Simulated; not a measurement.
# YZnC4N4: from a guess to a relaxed structure, part 2 of 3

Aim: relax a trial structure of YZnC4N4 and see where it ends.

DFT PBE, scalar-relativistic, plane waves, PAW.

### Step 4. A loose first relaxation

Contents of input.yaml:

```yaml
crystal:
  lattice:
    - [3.73599868, -3.868733, 0.0]
    - [3.73599868, 3.868733, 0.0]
    - [0.0, 0.0, 7.47199736]
  atoms:
    - { symbol: "Y", position: [0.0, 0.0, 0.0] }
    - { symbol: Zn, position: [0.5, 0.5, 0.5] }
    - { symbol: C, position: [0.80070029, 0.80070029, 0.80070029] }
    - { symbol: C, position: [0.19929971, 0.19929971, 0.19929971] }
    - { symbol: C, position: [0.80070029, 0.80070029, 0.19929971] }
    - { symbol: C, position: [0.19929971, 0.19929971, 0.80070029] }
    - { symbol: "N", position: [0.68997823, 0.68997823, 0.68997823] }
    - { symbol: "N", position: [0.31002177, 0.31002177, 0.31002177] }
    - { symbol: "N", position: [0.68997823, 0.68997823, 0.31002177] }
    - { symbol: "N", position: [0.31002177, 0.31002177, 0.68997823] }
basis:
  ecutwfc: 420
kpoints:
  mp_grid: { grid: [4, 4, 4] }
hamiltonian:
  xc: pbe
scf:
  occupations: { method: gaussian, width: 0.1 }
  lower_state_search: "off"
output:
  forces: true
  stress: true
  eigenvalues: true
relax:
  adjacent_minimum: "off"
  f_tol: 0.04
  max_steps: 70
  cell: { stress_tol: 0.4 }
```

Command:

```console
$ dft run input.yaml --threads 1 --pin off --max-ram 2560MiB --backend cpu --events-out ev --progress --plain --runs-dir out
```

What it wrote:

```text
Warning: RAYON_NUM_THREADS=1 ignored (pool sized by the plan → 1); use --threads N
Engine: dft, x86_64-unknown-linux-gnu
Pseudopotentials: kind: paw
Pseudopotential: Y, paw, valence charge 11, recommended cutoff 420 eV (normal), Y.paw
Pseudopotential: Zn, paw, valence charge 12, recommended cutoff 420 eV (normal), Zn.paw
Pseudopotential: C, paw, valence charge 4, recommended cutoff 420 eV (normal), C.paw
Pseudopotential: N, paw, valence charge 5, recommended cutoff 420 eV (normal), N.paw
Functional definition: PBE
  parameter kappa = 0.804
  parameter beta = 0.06672455060314922
  exchange = pbe_x(kappa = kappa, mu = beta*pi^2/3)
  correlation = pbe_c(beta = beta)
Crystal: 10 atoms, lattice volume = 215.994 Å³
Basis set: ecut = 420 eV, 4205 PW (Γ), exchange–correlation on 72×72×100 points (8 copies of the dense FFT grid, shifted against one another)
Bands: 40, of which v1, the nominal top of the filled ones, is band 30 counted from 1 (29 counted from 0)
Symmetry: 8 space group operations
Space group: Cmmm (ITA 65), of the structure as read, at distance tolerance 6.0e-5 Å
k-points: 21 of 64
Non-local potential: Y, projectors of the file, l = 0: 3, l = 1: 2, l = 2: 2, l = 3: 1
Non-local potential: Zn, projectors of the file, l = 0: 2, l = 1: 2, l = 2: 3, l = 3: 1
Non-local potential: C, projectors of the file, l = 0: 2, l = 1: 2, l = 2: 1
Non-local potential: N, projectors of the file, l = 0: 2, l = 1: 2, l = 2: 1
PAW form: soft (Blöchl's): semilocal exchange-correlation on the pseudo side does not see the compensation charge
PAW one-centre angular grid: Y, 590 points (default); XC on 64 Gauss nodes
PAW one-centre angular grid: Zn, 590 points (default); XC on 64 Gauss nodes
PAW one-centre angular grid: C, 110 points (default); XC on 64 Gauss nodes
PAW one-centre angular grid: N, 110 points (default); XC on 64 Gauss nodes
Initial density: superposition of atomic densities (neutral atoms: chi_scale 0, normalization atom), corrected by the library's trained network
Initial wavefunctions: pseudopotential atomic-orbital guess
Functional: x = pbe(κ = 0.804, μ = 0.2195149727645171), c = pbe(β = 0.06672455060314922)
SCF iter   1: F=—  HF=-9701.423632 eV  |F-HF|=—  |Δ(HF+E_count)|=         —  Δρ=1.09e-2  dr2=4.28e-1  ethr=1.77e-3  ⟨swp⟩=6.4  Hψ=3711  notcnv=0
preconditioner: auto → LDOS  [metal: Δε(μ)=0.053 eV  Ē_g=10.400 eV  σ=0.100 eV  W_gap=0.29  n_scr=36 (ndim 8)  ℏωp=18.0 eV  f_vac=0.287  D(μ)=5.74/eV (n_scr^D=36)  β→1.0]
SCF iter   2: F=—  HF=-9701.386012 eV  |F-HF|=—  |Δ(HF+E_count)|=   3.76e-2  Δρ=5.45e-3  dr2=1.46e-1  ethr=7.26e-4  ⟨swp⟩=2.0  Hψ=1160  notcnv=0  defer=39
SCF iter   3: F=—  HF=-9701.372015 eV  |F-HF|=—  |Δ(HF+E_count)|=   1.40e-2  Δρ=4.53e-3  dr2=9.99e-2  ethr=2.47e-4  ⟨swp⟩=2.0  Hψ=1328  notcnv=0  defer=39
SCF iter   4: F=—  HF=-9701.369988 eV  |F-HF|=—  |Δ(HF+E_count)|=   2.03e-3  Δρ=4.72e-3  dr2=3.93e-2  ethr=1.69e-4  ⟨swp⟩=2.0  Hψ=1580  notcnv=0  defer=39
SCF iter   5: F=—  HF=-9701.353103 eV  |F-HF|=—  |Δ(HF+E_count)|=   1.69e-2  Δρ=1.51e-3  dr2=5.45e-3  ethr=6.66e-5  ⟨swp⟩=2.0  Hψ=1462  notcnv=0  defer=43
SCF iter   6: F=—  HF=-9701.352453 eV  |F-HF|=—  |Δ(HF+E_count)|=   6.50e-4  Δρ=5.48e-4  dr2=9.03e-4  ethr=9.24e-6  ⟨swp⟩=2.0  Hψ=1388  notcnv=0  defer=43
SCF iter   7: F=—  HF=-9701.352647 eV  |F-HF|=—  |Δ(HF+E_count)|=   1.94e-4  Δρ=1.70e-4  dr2=7.62e-5  ethr=1.53e-6  ⟨swp⟩=2.0  Hψ=1388  notcnv=0  defer=43
SCF iter   8: F=—  HF=-9701.352746 eV  |F-HF|=—  |Δ(HF+E_count)|=   9.91e-5  Δρ=3.76e-5  dr2=2.90e-6  ethr=1.29e-7  ⟨swp⟩=2.0  Hψ=1248  notcnv=0  defer=43
SCF iter   9: F=—  HF=-9701.352750 eV  |F-HF|=—  |Δ(HF+E_count)|=   3.50e-6  Δρ=1.09e-5  dr2=3.47e-7  ethr=4.91e-9  ⟨swp⟩=2.0  Hψ=1404  notcnv=0  defer=43
SCF iter  10: F=-9701.352750 eV  HF=-9701.352750 eV  |F-HF|=4.24e-9  |Δ(HF+E_count)|=   7.45e-8  Δρ=2.56e-6  dr2=1.85e-8  ethr=1.69e-10  ⟨swp⟩=10.7  Hψ=3644  notcnv=0
SCF 1 converged in 10 iterations: F = -9701.352750 eV  dr2 = 1.85e-8
relax step   1: F+E_penalty+E_count = -9701.35274981 eV  Δ(F+E_penalty+E_count) = +0.000e0 eV  max|allowed force component| = 3.025e0 eV/Å  Δτ_max = 0.0000 Å  P = +12.607 GPa  Ω = 215.994 Å³  (10 SCF iters, dr2 threshold 1.00e-7 eV, accepted)
Crystal: 10 atoms, lattice volume = 236.959 Å³
Basis set: ecut = 420 eV, 4635 PW (Γ), exchange–correlation on 72×72×100 points (8 copies of the dense FFT grid, shifted against one another)
Initial density: handed on by an earlier stage of this run
Initial wavefunctions: those handed on with the density
SCF iter   1: F=—  HF=-9704.994916 eV  |F-HF|=—  |Δ(HF+E_count)|=         —  Δρ=4.20e-2  dr2=4.41e0  ethr=3.10e-3  ⟨swp⟩=11.3  Hψ=4174  notcnv=0
preconditioner: auto → LDOS  [metal: Δε(μ)=0.027 eV  Ē_g=10.699 eV  σ=0.100 eV  W_gap=0.15  n_scr=36 (ndim 8)  ℏωp=17.2 eV  f_vac=0.336  D(μ)=6.08/eV (n_scr^D=36)  β→1.0]
SCF iter   2: F=—  HF=-9704.308771 eV  |F-HF|=—  |Δ(HF+E_count)|=   6.86e-1  Δρ=1.95e-2  dr2=8.07e-1  ethr=3.10e-3  ⟨swp⟩=2.3  Hψ=1733  notcnv=0  defer=54
SCF iter   3: F=—  HF=-9704.155872 eV  |F-HF|=—  |Δ(HF+E_count)|=   1.53e-1  Δρ=6.34e-3  dr2=2.86e-1  ethr=1.37e-3  ⟨swp⟩=2.1  Hψ=1490  notcnv=0  defer=54
SCF iter   4: F=—  HF=-9704.135173 eV  |F-HF|=—  |Δ(HF+E_count)|=   2.07e-2  Δρ=5.28e-3  dr2=1.42e-1  ethr=4.85e-4  ⟨swp⟩=2.2  Hψ=1580  notcnv=0  defer=53
SCF iter   5: F=—  HF=-9704.109713 eV  |F-HF|=—  |Δ(HF+E_count)|=   2.55e-2  Δρ=3.55e-3  dr2=4.56e-2  ethr=2.40e-4  ⟨swp⟩=2.5  Hψ=1444  notcnv=0  defer=53
SCF iter   6: F=—  HF=-9704.095836 eV  |F-HF|=—  |Δ(HF+E_count)|=   1.39e-2  Δρ=1.09e-3  dr2=4.38e-3  ethr=7.73e-5  ⟨swp⟩=2.1  Hψ=1452  notcnv=0  defer=51
SCF iter   7: F=—  HF=-9704.097076 eV  |F-HF|=—  |Δ(HF+E_count)|=   1.24e-3  Δρ=3.19e-4  dr2=3.25e-4  ethr=7.42e-6  ⟨swp⟩=2.0  Hψ=1414  notcnv=0  defer=51
SCF iter   8: F=—  HF=-9704.097637 eV  |F-HF|=—  |Δ(HF+E_count)|=   5.61e-4  Δρ=9.27e-5  dr2=2.59e-5  ethr=5.50e-7  ⟨swp⟩=2.0  Hψ=1184  notcnv=0  defer=51
SCF iter   9: F=—  HF=-9704.097652 eV  |F-HF|=—  |Δ(HF+E_count)|=   1.52e-5  Δρ=2.26e-5  dr2=1.48e-6  ethr=4.39e-8  ⟨swp⟩=2.2  Hψ=1423  notcnv=0  defer=51
SCF iter  10: F=-9704.097654 eV  HF=-9704.097654 eV  |F-HF|=7.63e-8  |Δ(HF+E_count)|=   2.17e-6  Δρ=7.61e-6  dr2=2.38e-7  ethr=1.69e-9  ⟨swp⟩=13.5  Hψ=4457  notcnv=0
SCF 2 converged in 10 iterations: F = -9704.097654 eV  dr2 = 2.38e-7
relax step   2: F+E_penalty+E_count = -9704.09765439 eV  Δ(F+E_penalty+E_count) = -2.745e0 eV  max|allowed force component| = 2.115e-1 eV/Å  Δτ_max = 0.1581 Å  P = +2.276 GPa  Ω = 236.959 Å³  energy of the carried Pulay correction = -3.595e-2 eV  (10 SCF iters, dr2 threshold 1.00e-6 eV, accepted)
Crystal: 10 atoms, lattice volume = 240.747 Å³
Basis set: ecut = 420 eV, 4731 PW (Γ), exchange–correlation on 72×72×100 points (8 copies of the dense FFT grid, shifted against one another)
iter 1 solved again at ethr=2.73e-4 eV; its pass at ethr=3.10e-3 eV (dr2=1.61e-1 eV) is discarded
SCF iter   1: F=—  HF=-9704.165412 eV  |F-HF|=—  |Δ(HF+E_count)|=         —  Δρ=8.83e-3  dr2=1.63e-1  ethr=2.73e-4  ⟨swp⟩=1.2  Hψ=5365  notcnv=0
preconditioner: auto → LDOS  [metal: Δε(μ)=0.002 eV  Ē_g=10.164 eV  σ=0.100 eV  W_gap=0.01  n_scr=36 (ndim 8)  ℏωp=17.1 eV  f_vac=0.283  D(μ)=6.48/eV (n_scr^D=40)  β→1.0]
SCF iter   2: F=—  HF=-9704.138105 eV  |F-HF|=—  |Δ(HF+E_count)|=   2.73e-2  Δρ=5.52e-3  dr2=8.19e-2  ethr=2.73e-4  ⟨swp⟩=2.1  Hψ=1598  notcnv=0
SCF iter   3: F=—  HF=-9704.126163 eV  |F-HF|=—  |Δ(HF+E_count)|=   1.19e-2  Δρ=1.20e-3  dr2=5.34e-3  ethr=1.39e-4  ⟨swp⟩=2.0  Hψ=1690  notcnv=0  defer=47
SCF iter   4: F=—  HF=-9704.125908 eV  |F-HF|=—  |Δ(HF+E_count)|=   2.55e-4  Δρ=3.84e-4  dr2=1.03e-3  ethr=9.06e-6  ⟨swp⟩=2.2  Hψ=1331  notcnv=0  defer=47
SCF iter   5: F=—  HF=-9704.125934 eV  |F-HF|=—  |Δ(HF+E_count)|=   2.59e-5  Δρ=3.63e-4  dr2=5.56e-4  ethr=1.74e-6  ⟨swp⟩=2.0  Hψ=1232  notcnv=0  defer=47
SCF iter   6: F=—  HF=-9704.125983 eV  |F-HF|=—  |Δ(HF+E_count)|=   4.83e-5  Δρ=2.54e-4  dr2=2.43e-4  ethr=9.42e-7  ⟨swp⟩=2.0  Hψ=1245  notcnv=0  defer=47
SCF iter   7: F=—  HF=-9704.125937 eV  |F-HF|=—  |Δ(HF+E_count)|=   4.61e-5  Δρ=9.91e-5  dr2=4.15e-5  ethr=4.12e-7  ⟨swp⟩=2.0  Hψ=1248  notcnv=0  defer=47
SCF iter   8: F=—  HF=-9704.125952 eV  |F-HF|=—  |Δ(HF+E_count)|=   1.54e-5  Δρ=2.99e-5  dr2=4.45e-6  ethr=7.03e-8  ⟨swp⟩=2.0  Hψ=1410  notcnv=0  defer=47
SCF iter   9: F=-9704.125956 eV  HF=-9704.125955 eV  |F-HF|=2.91e-7  |Δ(HF+E_count)|=   3.28e-6  Δρ=9.10e-6  dr2=5.23e-7  ethr=1.69e-9  ⟨swp⟩=11.5  Hψ=4580  notcnv=0
SCF 3 converged in 9 iterations: F = -9704.125956 eV  dr2 = 5.23e-7
relax step   3: F+E_penalty+E_count = -9704.12595555 eV  Δ(F+E_penalty+E_count) = -2.830e-2 eV  max|allowed force component| = 1.169e0 eV/Å  Δτ_max = 0.0309 Å  P = -3.168 GPa  Ω = 240.747 Å³  energy of the carried Pulay correction = -4.209e-2 eV  (9 SCF iters, dr2 threshold 1.00e-6 eV, accepted)
[... 14 lines left out ...]
relax step   4: F+E_penalty+E_count = -9704.23823201 eV  Δ(F+E_penalty+E_count) = -1.123e-1 eV  max|allowed force component| = 1.239e-1 eV/Å  Δτ_max = 0.0083 Å  P = -0.466 GPa  Ω = 233.692 Å³  energy of the carried Pulay correction = -3.057e-2 eV  (9 SCF iters, dr2 threshold 1.00e-6 eV, accepted)
[... 13 lines left out ...]
relax step   5: F+E_penalty+E_count = -9704.25511458 eV  Δ(F+E_penalty+E_count) = -1.688e-2 eV  max|allowed force component| = 4.853e-2 eV/Å  Δτ_max = 0.0075 Å  P = -0.008 GPa  Ω = 228.740 Å³  energy of the carried Pulay correction = -2.226e-2 eV  (8 SCF iters, dr2 threshold 9.60e-7 eV, accepted)
[... 14 lines left out ...]
relax step   6: F+E_penalty+E_count = -9704.26506297 eV  Δ(F+E_penalty+E_count) = -9.948e-3 eV  max|allowed force component| = 5.908e-2 eV/Å  Δτ_max = 0.0071 Å  P = +0.080 GPa  Ω = 224.583 Å³  energy of the carried Pulay correction = -1.514e-2 eV  (9 SCF iters, dr2 threshold 1.47e-7 eV, accepted)
[... 13 lines left out ...]
relax step   7: F+E_penalty+E_count = -9704.26645116 eV  Δ(F+E_penalty+E_count) = -1.388e-3 eV  max|allowed force component| = 1.483e-2 eV/Å  Δτ_max = 0.0044 Å  P = +0.009 GPa  Ω = 224.043 Å³  energy of the carried Pulay correction = -1.421e-2 eV  (8 SCF iters, dr2 threshold 2.18e-7 eV, accepted)
[... 13 lines left out ...]
relax step   8: F+E_penalty+E_count = -9704.33071118 eV  Δ(F+E_penalty+E_count) = -6.426e-2 eV  max|allowed force component| = 2.073e-2 eV/Å  Δτ_max = 0.0000 Å  P = +0.358 GPa  Ω = 224.043 Å³  stress off target by 6.59e-1 GPa  SCF on the basis re-selected at this cell (its energy is not comparable with the rows above)  (8 SCF iters)
[... 14 lines left out ...]
relax step   9: F+E_penalty+E_count = -9704.33620169 eV  Δ(F+E_penalty+E_count) = -5.491e-3 eV  max|allowed force component| = 2.178e-2 eV/Å  Δτ_max = 0.0109 Å  P = +0.040 GPa  Ω = 223.462 Å³  energy of the carried Pulay correction = +1.079e-3 eV  (8 SCF iters, dr2 threshold 1.00e-6 eV, accepted)
Basis set: ecut = 420 eV, 4369 PW (Γ), exchange–correlation on 72×72×120 points (8 copies of the dense FFT grid, shifted against one another)
iter 1 solved again at ethr=1.43e-7 eV; its pass at ethr=3.10e-3 eV (dr2=8.46e-5 eV) is discarded
SCF iter   1: F=—  HF=-9704.334627 eV  |F-HF|=—  |Δ(HF+E_count)|=         —  Δρ=6.83e-5  dr2=7.70e-7  ethr=1.43e-7  ⟨swp⟩=4.0  Hψ=6055  notcnv=0
preconditioner: auto → LDOS  [metal: Δε(μ)=0.016 eV  Ē_g=10.365 eV  σ=0.100 eV  W_gap=0.09  n_scr=36 (ndim 8)  ℏωp=17.7 eV  f_vac=0.242  D(μ)=5.44/eV (n_scr^D=36)  β→1.0]
SCF iter   2: F=—  HF=-9704.335271 eV  |F-HF|=—  |Δ(HF+E_count)|=   6.44e-4  Δρ=7.74e-6  dr2=1.49e-7  ethr=1.30e-9  ⟨swp⟩=2.0  Hψ=1403  notcnv=0
SCF iter   3: F=—  HF=-9704.335271 eV  |F-HF|=—  |Δ(HF+E_count)|=   3.41e-8  Δρ=8.24e-6  dr2=1.22e-7  ethr=2.52e-10  ⟨swp⟩=2.0  Hψ=1295  notcnv=0
SCF iter   4: F=—  HF=-9704.335271 eV  |F-HF|=—  |Δ(HF+E_count)|=   3.07e-8  Δρ=2.71e-6  dr2=3.93e-8  ethr=2.07e-10  ⟨swp⟩=2.0  Hψ=1281  notcnv=0
SCF iter   5: F=—  HF=-9704.335271 eV  |F-HF|=—  |Δ(HF+E_count)|=   2.54e-9  Δρ=1.77e-6  dr2=1.67e-8  ethr=6.67e-11  ⟨swp⟩=1.8  Hψ=959  notcnv=0
SCF iter   6: F=-9704.335271 eV  HF=-9704.335271 eV  |F-HF|=3.43e-9  |Δ(HF+E_count)|=   3.04e-9  Δρ=1.02e-6  dr2=4.57e-9  ethr=1.08e-11  ⟨swp⟩=3.6  Hψ=3501  notcnv=0
SCF 10 converged in 6 iterations: F = -9704.335271 eV  dr2 = 4.57e-9
relax step  10: F+E_penalty+E_count = -9704.33527070 eV  Δ(F+E_penalty+E_count) = +9.310e-4 eV  max|allowed force component| = 2.201e-2 eV/Å  Δτ_max = 0.0000 Å  P = +0.040 GPa  Ω = 223.462 Å³  stress off target by 1.67e-1 GPa  SCF on the basis re-selected at this cell (its energy is not comparable with the rows above)  (6 SCF iters)
basis re-selected at this cell: Δ(F+E_penalty+E_count) = +9.310e-4 eV, ΔP = +0.000 GPa vs the last step (what re-selecting the basis moved, of the pressure what is left beyond the Pulay correction that the steps carried, after the strain that the cell walked since its last selection, with what the two solves' SCF thresholds leave and, on support functions, any second-order correction that the steps lacked; it is no measure of the basis error at this ecutwfc). The dense FFT grid was sized anew with the basis: this SCF ran on 36×36×60 points, the steps before it on 36×36×54, so part of this shift can come from that change (see relax.cell in the input reference). This SCF's stress stands 1.67e-1 GPa from its target on what of the cell is left free (relax.cell.stress_tol is 4.00e-1 GPa) and its largest allowed force component is 2.20e-2 eV/Å (relax.f_tol is 4.00e-2 eV/Å): within both
SCF converged after 6 iterations
Free energy (F): -9704.335271 eV
Harris-Foulkes:  -9704.335271 eV  (|F-HF|=3.43e-9)
Internal energy: -9704.308094 eV  (E = F + TS)
E sigma→0 (E₀):  -9704.321682 eV
Entropy (-TS):   -0.027177 eV (-2.718 meV/atom)
Fermi energy:    3.097942 eV
--- Per-component energies (eV) ---
  E_band       = -476.182129
  E_kinetic    = 1287.544898
  E_local      = -5765.559063  (includes V_loc(G=0)·N_el)
  E_nonlocal   = 971.088227
  E_hartree    = 2181.648385
  E_xc         = -727.599156
  E_vxc        = -772.678705  (∫ρ·V_xc dr)
  E_paw        = -5563.312873  (= ΣΔE_a)
  E_vpaw       = -559.874890  (= ΣTr[D̂ρ^β])
  E_aug_tail   = 0.000035  (compensation charges beyond the density's cutoff)
  E_ewald      = -2088.118547
  E_smearing   = -0.027177  (= −TS)
  E_closure    = 0.000000  (closes the sum)
  Σ components = -9704.335271   (vs F -9704.335271, Δ=0.00e0)
--- Forces (eV/Å), atoms counted from 1 ---
  atom   1  Y      0.00000000    -0.00000000     0.00000000
  atom   2  Zn     0.00000000    -0.00000000     0.00000000
  atom   3  C     -0.01955833    -0.00000000    -0.02200935
  atom   4  C      0.01955833     0.00000000     0.02200935
  atom   5  C     -0.01955833    -0.00000000     0.02200935
  atom   6  C      0.01955833     0.00000000    -0.02200935
  atom   7  N      0.01397213     0.00000000     0.01512178
  atom   8  N     -0.01397213    -0.00000000    -0.01512178
  atom   9  N      0.01397213     0.00000000    -0.01512178
  atom  10  N     -0.01397213    -0.00000000     0.01512178
  max |Σ_I F_I| component: 3.47e-18 eV/Å
--- Stress (GPa, compression-positive) ---
       -0.040591       0.000000      -0.000000
        0.000000      -0.004639       0.000000
       -0.000000       0.000000       0.166514
  P = ⅓ Tr σ = 0.0404 GPa (0.404 kbar)
--- Band table (eV; the first three rows and the last of 21) ---
  k-point 0: bands = ["-41.0856", "-21.3613", "-20.9653", "-20.9485", "-16.1655", "-16.0350", "-15.9237", "-15.8715", "-7.2140", "-6.3688", "-5.3526", "-5.2705", "-4.9060", "-4.8824", "-4.8131", "-4.5879", "-3.5341", "-3.2697", "-2.5766", "-2.4928", "-2.4545", "-2.1739", "-1.9889", "-1.9116", "-1.8025", "-1.6053", "-1.5680", "-1.5601", "-0.7175", "2.8165", "3.0572", "3.5448", "3.6335", "4.0981", "5.5943", "6.0133", "6.0495", "6.0992", "7.2286", "7.3747"]
  k-point 1: bands = ["-41.0856", "-21.3613", "-20.9653", "-20.9485", "-16.1583", "-16.0424", "-15.9253", "-15.8699", "-7.1796", "-6.3591", "-5.4837", "-5.3087", "-4.9053", "-4.8825", "-4.8077", "-4.5489", "-3.4088", "-3.0945", "-2.5732", "-2.4621", "-2.4615", "-2.1707", "-2.0870", "-1.9343", "-1.9127", "-1.8048", "-1.6024", "-1.5614", "-0.5164", "2.9007", "3.0984", "3.3144", "3.6485", "4.5489", "5.3966", "5.8735", "6.1782", "6.1817", "6.5852", "7.1799"]
  k-point 2: bands = ["-41.0856", "-21.3613", "-20.9653", "-20.9485", "-16.1502", "-16.0510", "-15.9269", "-15.8683", "-7.1423", "-6.3488", "-5.6005", "-5.3456", "-4.9046", "-4.8826", "-4.8036", "-4.5225", "-3.2817", "-2.7623", "-2.5693", "-2.4809", "-2.4691", "-2.3615", "-2.1816", "-2.1269", "-1.9137", "-1.7300", "-1.6853", "-1.5996", "-0.3675", "2.9912", "3.1417", "3.1814", "3.6666", "5.0886", "5.2092", "5.7234", "5.9086", "6.2587", "6.5213", "6.7573"]
  k-point 20: bands = ["-41.0855", "-21.3637", "-20.9640", "-20.9529", "-16.0583", "-16.0157", "-15.9609", "-15.9521", "-7.1397", "-6.3599", "-5.6190", "-5.4285", "-4.9156", "-4.8647", "-4.8029", "-4.5211", "-3.0102", "-2.9939", "-2.8773", "-2.6204", "-2.6165", "-2.3914", "-2.2485", "-1.7788", "-1.7771", "-1.6504", "-1.5896", "-1.5417", "-0.5474", "3.3567", "3.3984", "4.0480", "4.0796", "4.3485", "5.4306", "5.6111", "6.0158", "6.2537", "6.3651", "6.5718"]
--- Relaxed structure (8 steps of the walk, 8 accepted, 2 SCFs on fresh bases) ---
  F+E_penalty+E_count = -9704.33527070 eV   max|allowed force component| = 2.201e-2 eV/Å   (the final SCF, on the basis selected at the relaxed cell)
  cell:  # Å, volume = 223.4618 Å³
    - [3.936371813369888, -3.5030144234819667, 0.0]
    - [3.936371813369888, 3.5030144234819667, 0.0]
    - [0.0, 0.0, 8.102802006251265]
  atoms:
    - { symbol: Y, position: [-1.741224660955471e-19, -1.7412246609554715e-19, 1.6831838389236066e-19] }
    - { symbol: Zn, position: [0.5, 0.5, 0.5] }
    - { symbol: C, position: [0.7802346487486368, 0.7802346487486368, 0.7855944256975529] }
    - { symbol: C, position: [0.21976535125136326, 0.21976535125136326, 0.21440557430244714] }
    - { symbol: C, position: [0.7802346487486368, 0.7802346487486368, 0.21440557430244714] }
    - { symbol: C, position: [0.21976535125136326, 0.21976535125136326, 0.7855944256975529] }
    - { symbol: N, position: [0.6799082371861388, 0.6799082371861388, 0.6786698072392217] }
    - { symbol: N, position: [0.3200917628138612, 0.3200917628138612, 0.3213301927607784] }
    - { symbol: N, position: [0.6799082371861388, 0.6799082371861388, 0.3213301927607784] }
    - { symbol: N, position: [0.3200917628138612, 0.3200917628138612, 0.6786698072392217] }
```

Wall time 63 s (1 thread of Intel Xeon 6975P-C (Granite Rapids), shared host); peak memory 0.56 GiB.

The steps of the relaxation:

| step | energy from step 1 (eV/cell) | largest force component (eV/Å) | pressure (GPa) | volume (Å³) |
| --- | --- | --- | --- | --- |
| 1 | 0.0000 | 3.0255 | 12.61 | 215.99 |
| 2 | -2.7449 | 0.2115 | 2.28 | 236.96 |
| 3 | -2.7732 | 1.1690 | -3.17 | 240.75 |
| 4 | -2.8855 | 0.1239 | -0.47 | 233.69 |
| 5 | -2.9024 | 0.0485 | -0.01 | 228.74 |
| 6 | -2.9123 | 0.0591 | 0.08 | 224.58 |
| 7 | -2.9137 | 0.0148 | 0.01 | 224.04 |
| 8 | -2.9780 | 0.0207 | 0.36 | 224.04 |
| 9 | -2.9835 | 0.0218 | 0.04 | 223.46 |
| 10 | -2.9825 | 0.0220 | 0.04 | 223.46 |

Step 1 is the start. Steps 8, 10 each repeat the geometry before them on a plane-wave basis chosen anew, so the energy can jump there without any move.

Lengths and angles in the start's conventional setting:

|  | before | after | change |
| --- | --- | --- | --- |
| a (Å) | 7.472 | 7.873 | +5.4 % |
| b (Å) | 7.737 | 7.006 | -9.5 % |
| c (Å) | 7.472 | 8.103 | +8.4 % |
| volume (Å³/atom) | 21.60 | 22.35 | +3.5 % |
| shortest distance (Å) | 1.170 | 1.172 | +0.2 % |
| space group (0.01 Å) | Cmmm | Cmmm | same |

The run keeps the 8 symmetry operations of the start, so it could not have lowered the symmetry.

(Part 2 of 3 ends here.)
